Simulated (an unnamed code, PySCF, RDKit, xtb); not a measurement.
# SnSi2N2H8: ranking a sample of isomers

Which of a sample of isomers of SnSi2N2H8 is the most stable in the gas at 298.15 K, and what are its properties? The sample is small against all isomers, and the most stable one of this formula need not be in it. One structure proposed beforehand is put among the starts (marked given), to see whether the search confirms or beats it.

Plan: many cheap relaxations first (GFN2-xTB), then density-functional screening, relaxation at PBE0-D4/def2-SVP, vibrations (at GFN2-xTB) and a final energy. The numbers are computed, not measured.

3 further runs of the same task are left out: 3 set aside as unsound or not needed.

## Step 1: Drawing up candidates

Isomers were drawn by moving bonds and hydrogen atoms under normal valences; this is a sample, not all of them. O–O, O–halogen and N–halogen bonds and N–N–N chains are not drawn. That gives 12 candidates. 16 further drawn patterns joined in a later round (c865, c220, c656, c144, c947, c804, c590, c999 and others).

| label | SMILES | spin |
| --- | --- | --- |
| c023 | N[N]([SiH3])[Sn][SiH3] | singlet |
| c061 | [NH2][Sn][SiH2]N[SiH3] | singlet |
| c114 | [NH2][Sn][N]([SiH3])[SiH3] | singlet |
| c157 | NN([SiH3])[SiH2][SnH] | singlet |
| c188 | [SiH3]NN[SiH2][SnH] | singlet |
| c250 | [SiH3][NH][Sn][NH][SiH3] | singlet |
| c340 | N[SiH2][Sn][NH][SiH3] | singlet |
| c429 | N[SiH2][NH][Sn][SiH3] | singlet |
| c432 | [NH2][Sn][NH][SiH2][SiH3] | singlet |
| c478 | [SiH3]N([SiH3])[NH][SnH] | singlet |
| c739 | [SiH3]N[SiH2][NH][SnH] | singlet |
| c895 | N[SiH2][N]([SiH3])[SnH] | singlet |

Candidates are built by distance geometry, with a force field where one applies, in up to four conformers (letters a to d).

## Step 2: Search with GFN2-xTB

All 80 starts are relaxed the same way. One of them, c832a (drawn by moving bonds of c144b, generation 2, embedded by distance geometry and UFF), in full:

File start.xyz:

```xyz
13
c832a
N      0.641229    -1.642546    -0.897122
N      1.742522     0.816742     0.097669
Si     0.339520     0.072761    -0.641234
Si    -1.465551     0.412590     0.653747
Sn    -1.063523    -0.662444     2.868011
H     -0.290113    -1.990029    -1.318347
H      0.709470    -2.069664     0.075829
H      0.139712     0.736671    -1.956963
H      1.591232     1.810070     0.276763
H      1.868966     0.338563     1.068000
H     -1.628940     1.863894     0.805207
H     -2.621669    -0.161068    -0.015400
H     -0.753977    -2.372207     2.593642
```

Run with:

```bash
$ xtb start.xyz --gfn 2 --opt
```

What it wrote, shortened:

```text
* xtb version 6.7.1
[...]
          :  # basis functions                  46          :
[...]
          :  # electrons                        30          :
[...]
          :  Hamiltonian                  GFN2-xTB          :
[...]
          :  net charge                          0          :
          :  unpaired electrons                  0          :
[...]
   *** convergence criteria satisfied after 22 iterations ***
[...]
   *** GEOMETRY OPTIMIZATION CONVERGED AFTER 82 ITERATIONS ***
[...]
   *** convergence criteria satisfied after 3 iterations ***
[...]
         ::                     SUMMARY                     ::
         :::::::::::::::::::::::::::::::::::::::::::::::::::::
         :: total energy             -15.516250939792 Eh    ::
         :: gradient norm              0.000893654283 Eh/a0 ::
         :: HOMO-LUMO gap              2.786859016701 eV    ::
         ::.................................................::
         :: SCC energy               -15.647472957147 Eh    ::
         :: -> isotropic ES            0.042502655215 Eh    ::
         :: -> anisotropic ES          0.003360456278 Eh    ::
         :: -> anisotropic XC         -0.000903529641 Eh    ::
         :: -> dispersion             -0.011765731107 Eh    ::
         :: repulsion energy           0.131222017354 Eh    ::
         :: add. restraining           0.000000000000 Eh    ::
         :: total charge              -0.000000000000 e     ::
         :::::::::::::::::::::::::::::::::::::::::::::::::::::
[...]
        15        2.0000           -0.3249177              -8.8415 (HOMO)
        16                         -0.2225025              -6.0546 (LUMO)
[...]
     #   Z          covCN         q      C6AA      α(0)
     1   7 N        2.540    -0.426    31.139     8.287
     2   7 N        3.157    -0.428    31.152     8.290
     3  14 Si       3.604     0.439    99.541    19.159
     4  14 Si       3.677     0.298   102.451    19.393
     5  50 Sn       2.534     0.091   401.692    39.906
     6   1 H        0.861     0.141     1.466     1.897
     7   1 H        0.861     0.149     1.405     1.857
     8   1 H        0.916    -0.104     5.697     3.733
     9   1 H        0.860     0.124     1.593     1.977
    10   1 H        0.860     0.145     1.434     1.876
    11   1 H        0.913    -0.133     6.891     4.106
    12   1 H        0.914    -0.105     5.762     3.754
    13   1 H        0.882    -0.190    10.123     4.980
[...]
     #   Z sym  total        # sym  WBO       # sym  WBO       # sym  WBO
 ---------------------------------------------------------------------------
     1   7 N    3.169 --     3 Si   1.136     6 H    0.975     7 H    0.969
     2   7 N    3.284 --     9 H    0.992    10 H    0.982     3 Si   0.788
                             5 Sn   0.456
     3  14 Si   3.718 --     1 N    1.136     8 H    0.872     4 Si   0.832
                             2 N    0.788
     4  14 Si   3.550 --    12 H    0.874    11 H    0.873     5 Sn   0.864
                             3 Si   0.832
     5  50 Sn   2.412 --    13 H    0.945     4 Si   0.864     2 N    0.456
     6   1 H    0.980 --     1 N    0.975
     7   1 H    0.978 --     1 N    0.969
     8   1 H    0.989 --     3 Si   0.872
     9   1 H    0.985 --     2 N    0.992
    10   1 H    0.979 --     2 N    0.982
[...]
molecular dipole:
                 x           y           z       tot (Debye)
 q only:       -0.152       0.435      -0.348
   full:        0.852       0.555      -0.025       2.585
molecular quadrupole (traceless):
[...]
          | TOTAL ENERGY              -15.516250939792 Eh   |
          | GRADIENT NORM               0.000893654283 Eh/α |
          | HOMO-LUMO GAP               2.786859016701 eV   |
           -------------------------------------------------
[...]
```

## Step 3: What the search left

80 of the 80 relaxations converged; the search merged 5 into others by its test of bonds and energy. 75 distinct structures remain, the lowest 22 here:

| label | start | SMILES after | spin | energy (kcal/mol) |
| --- | --- | --- | --- | --- |
| c739a | drawn | [SiH3]N[SiH2][NH][SnH] | singlet | 0.0 |
| c739d | drawn | [SiH3]N[SiH2][NH][SnH] | singlet | 1.7 |
| c739c | drawn | [SiH3]N[SiH2][NH][SnH] | singlet | 1.8 |
| c739b | drawn | [SiH3]N[SiH2][NH][SnH] | singlet | 2.3 |
| c895c | drawn | N[SiH2][N]([SiH3])[SnH] | singlet | 6.9 |
| c895a | drawn | N[SiH2][N]([SiH3])[SnH] | singlet | 7.7 |
| c895d | drawn | N[SiH2][N]([SiH3])[SnH] | singlet | 8.5 |
| c895b | drawn | N[SiH2][N]([SiH3])[SnH] | singlet | 8.5 |
| c250d | drawn | [SiH3][NH][Sn][NH][SiH3] | singlet | 9.2 |
| c250a | drawn | [SiH3][NH][Sn][NH][SiH3] | singlet | 9.3 |
| c250c | drawn | [SiH3][NH][Sn][NH][SiH3] | singlet | 10.2 |
| c114b | drawn | [NH2][Sn][N]([SiH3])[SiH3] | singlet | 12.7 |
| c114d | drawn | [NH2][Sn][N]([SiH3])[SiH3] | singlet | 12.7 |
| c114c | drawn | [NH2][Sn][N]([SiH3])[SiH3] | singlet | 12.9 |
| c114a | given | [NH2][Sn][N]([SiH3])[SiH3] | singlet | 13.8 |
| c144b | drawn | N[SiH2]N[SiH2][SnH] | singlet | 16.1 |
| c144a | drawn | N[SiH2]N[SiH2][SnH] | singlet | 16.3 |
| c656a | drawn | N[SiH]([SnH])N[SiH3] | singlet | 17.7 |
| c656b | drawn | N[SiH]([SnH])N[SiH3] | singlet | 18.7 |
| c061c | drawn | [NH2][Sn][SiH2]N[SiH3] | singlet | 21.4 |
| c061b | drawn | [NH2][Sn][SiH2]N[SiH3] | singlet | 21.7 |
| c429a | drawn | N[SiH2][NH][Sn][SiH3] | singlet | 23.1 |

## Step 4: Second filter: single points

A choice of the minima (the low ones first, few conformers of a pattern, up to a cap) and the lowest that fell apart get a single point at r2SCAN-D4/def2-SVP on the tight-binding geometry, and one at HF/STO-3G for comparison. Some singlets are also tried as triplets at the same geometry (label ending in t). Within 30 kcal/mol but not screened, among others: c739c, c739b, c895d, c895b, c250c, c114c, c656a, c656b, c061c, c061b and 8 more. The first, c114a:

File input.yaml:

```yaml
crystal:
  periodic: [false, false, false]
  atoms:
    - {symbol: N, position_ang: [-0.748733, 2.374152, -1.024675]}
    - {symbol: N, position_ang: [0.507509, -0.301485, -0.051942]}
    - {symbol: Si, position_ang: [0.812185, -0.286241, 1.646445]}
    - {symbol: Si, position_ang: [-0.285434, -1.655453, -0.770208]}
    - {symbol: Sn, position_ang: [1.033196, 1.406155, -1.246606]}
    - {symbol: H, position_ang: [-1.527525, 2.011801, -0.489440]}
    - {symbol: H, position_ang: [-1.025403, 3.268386, -1.409150]}
    - {symbol: H, position_ang: [1.630739, -1.439861, 2.031627]}
    - {symbol: H, position_ang: [-0.432063, -0.292490, 2.420301]}
    - {symbol: H, position_ang: [1.556418, 0.960817, 1.913038]}
    - {symbol: H, position_ang: [-0.311028, -1.385662, -2.221506]}
    - {symbol: H, position_ang: [-1.655288, -1.808069, -0.272804]}
    - {symbol: H, position_ang: [0.465927, -2.886951, -0.510380]}
basis:
  gaussian:
    orbitals: def2-SVP
hamiltonian:
  xc: {name: r2SCAN}
  dispersion: d4
scf:
  lower_state_search: "off"
output: {orbitals: {seedname: orbitals}}
```

Run with:

```bash
$ dft run input.yaml --threads 2 --pin off --max-ram 6090MiB --events-out events.jsonl --progress --plain --runs-dir runs
```

What it wrote, shortened:

```text
Warning: RAYON_NUM_THREADS=2 ignored (pool sized by the plan → 2); use --threads N
Functional definition: r2SCAN
  name "r2SCAN"
[...]
1491 factors; their error is unknown
[...]
mean field -24690.02348160 eV, -907.3416274498 hartree, gradient 8.6e-6 eV, S^2 0.000000; 0 other end points of the search recorded, 0 dependent functions left out
reference -24690.02349450 eV, -907.3416279238 hartree; 36, 36 occupied and 94, 94 virtual orbitals, 1491 factors
Total energy: -24690.12313653 eV, -907.3452897009 hartree
Checks for a lower state left out: stability, starts, cluster_reference, orbital_swaps, neighbouring_geometries, increment
```

It took 3.3 s on 2 threads of Intel Xeon Platinum 8488C (Sapphire Rapids), shared host; peak memory 0.18 GiB.

Relative energies in kcal/mol, each column from its lowest structure that stays in one piece:

| label | SMILES | spin | GFN2-xTB | HF/STO-3G | r2SCAN-D4/def2-SVP |
| --- | --- | --- | --- | --- | --- |
| c739d | [SiH3]N[SiH2][NH][SnH] | singlet | 1.7 | 10.6 | 0.0 |
| c250a | [SiH3][NH][Sn][NH][SiH3] | singlet | 9.3 | 0.4 | 0.3 |
| c250d | [SiH3][NH][Sn][NH][SiH3] | singlet | 9.2 | 0.0 | 0.3 |
| c895a | N[SiH2][N]([SiH3])[SnH] | singlet | 7.7 | 20.3 | 0.5 |
| c114b | [NH2][Sn][N]([SiH3])[SiH3] | singlet | 12.7 | 6.7 | 0.5 |
| c114d | [NH2][Sn][N]([SiH3])[SiH3] | singlet | 12.7 | 7.3 | 0.6 |
| c739a | [SiH3]N[SiH2][NH][SnH] | singlet | 0.0 | 12.9 | 1.1 |
| c895c | N[SiH2][N]([SiH3])[SnH] | singlet | 6.9 | 24.3 | 2.9 |
| c114a | [NH2][Sn][N]([SiH3])[SiH3] | singlet | 13.8 | 11.3 | 3.1 |
| c144a | N[SiH2]N[SiH2][SnH] | singlet | 16.3 | 27.1 | 6.1 |
| c144b | N[SiH2]N[SiH2][SnH] | singlet | 16.1 | 29.2 | 7.0 |
| c739dt | [SiH3]N[SiH2][NH][SnH] | triplet | – | – | 52.2 |
| c250at | [SiH3][NH][Sn][NH][SiH3] | triplet | – | – | 74.4 |

## Step 5: Relaxing the best candidates

The first, c114a:

input.yaml: that of step 4 with these lines changed.

```diff
@@ -1 +1,3 @@
+basis:
+  gaussian: {orbitals: def2-SVP}
 crystal:
@@ -3,3 +5,3 @@
   atoms:
-    - {symbol: N, position_ang: [-0.748733, 2.374152, -1.024675]}
+    - {symbol: "N", position_ang: [-0.748733, 2.374152, -1.024675]}
     - {symbol: N, position_ang: [0.507509, -0.301485, -0.051942]}
@@ -16,10 +18,4 @@
     - {symbol: H, position_ang: [0.465927, -2.886951, -0.510380]}
-basis:
-  gaussian:
-    orbitals: def2-SVP
-hamiltonian:
-  xc: {name: r2SCAN}
-  dispersion: d4
-scf:
-  lower_state_search: "off"
-output: {orbitals: {seedname: orbitals}}
+hamiltonian: {xc: pbe0, dispersion: d4}
+scf: {lower_state_search: "off"}
+relax: {f_tol: 0.006}
```

Run with:

```bash
$ dft run input.yaml --threads 2 --pin off --max-ram 6090MiB --events-out events.jsonl --progress --plain --runs-dir runs
```

What it wrote, shortened:

```text
Warning: RAYON_NUM_THREADS=2 ignored (pool sized by the plan → 2); use --threads N
[...]
Functional definition: PBE0
  name "PBE0"
[...]
1474 factors; integrals over basis functions are off by at most 6.5e-4 eV
[...]
mean field -24680.81390194 eV, -907.0031816399 hartree, gradient 4.9e-6 eV, S^2 0.000000; 0 other end points of the search recorded, 0 dependent functions left out
[...]
reference -24680.81393686 eV, -907.0031829230 hartree; 36, 36 occupied and 94, 94 virtual orbitals, 1474 factors
relax step   1: F+E_penalty+E_count = -24681.16716287 eV  Δ(F+E_penalty+E_count) = +0.000e0 eV  max|allowed force component| = 7.303e-1 eV/Å  Δτ_max = 0.0000 Å  (16 SCF iters, accepted)
[...]
relax step   9: F+E_penalty+E_count = -24681.30249162 eV  Δ(F+E_penalty+E_count) = -2.497e-4 eV  max|allowed force component| = 1.367e-2 eV/Å  Δτ_max = 0.0253 Å  (21 SCF iters, accepted)
[...]
Atom 4 at     0.412383     2.079992    -0.071061 Å, force    -0.001136     0.000373    -0.000265 eV/Å
Atom 5 at    -1.454856     1.162309    -1.918208 Å, force     0.002465     0.001035     0.002512 eV/Å
Atom 6 at    -1.152820     2.785291    -2.151390 Å, force     0.002611    -0.002568     0.003126 eV/Å
Atom 7 at     2.301733    -1.527098     1.404333 Å, force     0.001253    -0.000595    -0.000572 eV/Å
Atom 8 at     0.408579    -1.120197     2.843029 Å, force    -0.000834    -0.000091     0.001354 eV/Å
Atom 9 at     1.961187     0.680029     2.355306 Å, force     0.001060     0.001012     0.001072 eV/Å
Atom 10 at    -0.053442    -1.250186    -1.938564 Å, force     0.000109     0.000902    -0.000184 eV/Å
Atom 11 at    -2.017209    -0.736398    -0.648509 Å, force     0.000246     0.000249    -0.000277 eV/Å
Atom 12 at    -0.500652    -2.468218     0.112704 Å, force     0.000034     0.000215    -0.000983 eV/Å
Dipole moment:    -0.122599     0.362441    -0.227668 e Å
Checks for a lower state left out: stability, starts, cluster_reference, orbital_swaps, neighbouring_geometries, increment
```

Wall time 2.3 min (2 threads of Intel Xeon Platinum 8488C (Sapphire Rapids), shared host); peak memory 0.33 GiB.

Energy change by step (eV): 0.0000, -0.1109, -0.1039, -0.1249, -0.1276, -0.1295, -0.1349, -0.1351, -0.1353, -0.1354, -0.1363, -0.1406, -0.1437, -0.1347, -0.1528, -0.1608, -0.1737, -0.1834, -0.1928, -0.2090, -0.2260, -0.2365, -0.2456, -0.2498, -0.2516, -0.2551, -0.2612, -0.2632, -0.2642, -0.2647.

After the run. Bond lengths: N2–Si3 1.743 Å, N2–Si4 1.743 Å, N1–Sn5 2.031 Å, N2–Sn5 2.104 Å, N1–H6 1.016 Å, N1–H7 1.015 Å, Si3–H8 1.498 Å, Si3–H9 1.498 Å, Si3–H10 1.499 Å, Si4–H11 1.498 Å, Si4–H12 1.499 Å, Si4–H13 1.498 Å. Some angles: Si3–N2–Si4 119.7°, Si3–N2–Sn5 117.4°, Si4–N2–Sn5 122.8°, N1–Sn5–N2 95.1°, N2–Si3–H8 112.7°, N2–Si3–H9 112.7°, N2–Si3–H10 107.8°, N2–Si4–H11 112.3°, N2–Si4–H12 111.8°, N2–Si4–H13 109.6°.

## Step 6: The relaxed candidates

| label | spin | r2SCAN-D4/def2-SVP (kcal/mol) | PBE0-D4/def2-SVP, relaxed (kcal/mol) | time | note |
| --- | --- | --- | --- | --- | --- |
| c739d | singlet | 0.0 | 0.0 | 92 s |  |
| c895a | singlet | 0.5 | 1.7 | 32 s |  |
| c114a | singlet | 3.1 | 2.3 | 2.3 min |  |
| c250d | singlet | 0.3 | 2.3 | 86 s | same minimum as c250a |
| c250a | singlet | 0.3 | 2.3 | 74 s |  |

c739d: Bond lengths: N1–Si3 1.740 Å, N1–Si4 1.741 Å, N2–Si4 1.737 Å, N2–Sn5 2.058 Å, Si3–H6 1.498 Å, Si3–H7 1.492 Å, Si3–H8 1.498 Å, N1–H9 1.018 Å, Si4–H10 1.494 Å, Si4–H11 1.497 Å, N2–H12 1.019 Å, Sn5–H13 1.791 Å. Some angles: Si3–N1–Si4 129.8°, N1–Si4–N2 113.5°, Si4–N2–Sn5 126.8°, N1–Si3–H6 111.7°, N1–Si3–H7 107.6°, N1–Si3–H8 112.5°, Si3–N1–H9 115.3°, Si4–N1–H9 114.9°, N1–Si4–H10 104.7°, N1–Si4–H11 111.5°.

c895a: Bond lengths: N1–Si3 1.721 Å, N2–Si3 1.771 Å, N2–Si4 1.756 Å, N2–Sn5 2.079 Å, N1–H6 1.014 Å, N1–H7 1.014 Å, Si3–H8 1.496 Å, Si3–H9 1.496 Å, Si4–H10 1.498 Å, Si4–H11 1.498 Å, Si4–H12 1.496 Å, Sn5–H13 1.790 Å. Some angles: N1–Si3–N2 117.3°, Si3–N2–Si4 116.6°, Si3–N2–Sn5 127.1°, Si4–N2–Sn5 116.3°, N1–Si3–H8 107.1°, N1–Si3–H9 107.1°, N2–Si3–H8 107.6°, N2–Si3–H9 107.7°, Si3–N1–H6 119.2°, Si3–N1–H7 119.2°.

c114a: Bond lengths: N2–Si3 1.743 Å, N2–Si4 1.743 Å, N1–Sn5 2.031 Å, N2–Sn5 2.104 Å, N1–H6 1.016 Å, N1–H7 1.015 Å, Si3–H8 1.498 Å, Si3–H9 1.498 Å, Si3–H10 1.499 Å, Si4–H11 1.498 Å, Si4–H12 1.499 Å, Si4–H13 1.498 Å. Some angles: Si3–N2–Si4 119.7°, Si3–N2–Sn5 117.4°, Si4–N2–Sn5 122.8°, N1–Sn5–N2 95.1°, N2–Si3–H8 112.7°, N2–Si3–H9 112.7°, N2–Si3–H10 107.8°, N2–Si4–H11 112.3°, N2–Si4–H12 111.8°, N2–Si4–H13 109.6°.

c250d: Bond lengths: N1–Si3 1.736 Å, N2–Si4 1.734 Å, N1–Sn5 2.071 Å, N2–Sn5 2.057 Å, Si3–H6 1.498 Å, Si3–H7 1.500 Å, Si3–H8 1.497 Å, N1–H9 1.019 Å, N2–H10 1.020 Å, Si4–H11 1.499 Å, Si4–H12 1.499 Å, Si4–H13 1.498 Å. Some angles: Si3–N1–Sn5 134.5°, Si4–N2–Sn5 126.4°, N1–Sn5–N2 95.5°, N1–Si3–H6 111.6°, N1–Si3–H7 113.9°, N1–Si3–H8 108.8°, Si3–N1–H9 113.9°, Sn5–N1–H9 111.5°, N2–Si4–H11 113.3°, N2–Si4–H12 113.2°.

## Step 7: Are they minima? Harmonic frequencies

The lowest few go on as finalists. In this search the thermal terms come from GFN2-xTB at its own nearest minimum. The first, c114a:

File start.xyz:

```xyz
13
c114a
N     -0.910722     1.962463    -1.607913
N      0.335685     0.031232     0.400790
Si     1.263001    -0.512525     1.773363
Si    -0.572366    -1.121595    -0.539179
Sn     0.412383     2.079992    -0.071061
H     -1.454856     1.162309    -1.918208
H     -1.152820     2.785291    -2.151390
H      2.301733    -1.527098     1.404333
H      0.408579    -1.120197     2.843029
H      1.961187     0.680029     2.355306
H     -0.053442    -1.250186    -1.938564
H     -2.017209    -0.736398    -0.648509
H     -0.500652    -2.468218     0.112704
```

Run with:

```bash
$ xtb start.xyz --gfn 2 --ohess tight
```

What it wrote, shortened:

```text
* xtb version 6.7.1
[...]
          :  # basis functions                  46          :
[...]
          :  # electrons                        30          :
[...]
          :  Hamiltonian                  GFN2-xTB          :
[...]
          :  net charge                          0          :
          :  unpaired electrons                  0          :
[...]
   *** convergence criteria satisfied after 20 iterations ***
[...]
   *** GEOMETRY OPTIMIZATION CONVERGED AFTER 18 ITERATIONS ***
[...]
   *** convergence criteria satisfied after 3 iterations ***
[...]
         ::                     SUMMARY                     ::
         :::::::::::::::::::::::::::::::::::::::::::::::::::::
         :: total energy             -15.554065566493 Eh    ::
         :: gradient norm              0.000087730548 Eh/a0 ::
         :: HOMO-LUMO gap              3.073504442248 eV    ::
         ::.................................................::
         :: SCC energy               -15.678871178173 Eh    ::
         :: -> isotropic ES            0.054377173664 Eh    ::
         :: -> anisotropic ES          0.007855209840 Eh    ::
         :: -> anisotropic XC          0.004305933914 Eh    ::
         :: -> dispersion             -0.012409720957 Eh    ::
         :: repulsion energy           0.124805611680 Eh    ::
         :: add. restraining           0.000000000000 Eh    ::
         :: total charge               0.000000000000 e     ::
         :::::::::::::::::::::::::::::::::::::::::::::::::::::
[...]
        15        2.0000           -0.3540001              -9.6328 (HOMO)
        16                         -0.2410515              -6.5593 (LUMO)
[...]
molecular dipole:
                 x           y           z       tot (Debye)
 q only:       -0.040       0.881      -0.303
   full:        0.145       0.970      -0.081       2.501
molecular quadrupole (traceless):
[...]
          | TOTAL ENERGY              -15.554065566498 Eh   |
          | TOTAL ENTHALPY            -15.467957053223 Eh   |
          | TOTAL FREE ENERGY         -15.514130229720 Eh   |
          | GRADIENT NORM               0.000087793439 Eh/α |
[...]
```

## Step 8: Zero-point energy and free-energy terms

As xtb prints them, at 298.15 K, with its own treatment of low modes:

| label | SMILES | spin | lowest mode (cm⁻¹) | zero-point (kcal/mol) | G − E (kcal/mol) |
| --- | --- | --- | --- | --- | --- |
| c739d | [SiH3]N[SiH2][NH][SnH] | singlet | 22 | 47.0 | 23.8 |
| c895a | N[SiH2][N]([SiH3])[SnH] | singlet | 39 | 47.1 | 24.2 |
| c114a | [NH2][Sn][N]([SiH3])[SiH3] | singlet | 36i | 47.4 | 25.1 |
| c250a | [SiH3][NH][Sn][NH][SiH3] | singlet | 6i | 47.7 | 23.6 |

c250a, c114a keep an imaginary mode, a small one that points to a nearly free motion; the harmonic terms are rough for it.

(Continued in part 2 of 2.)
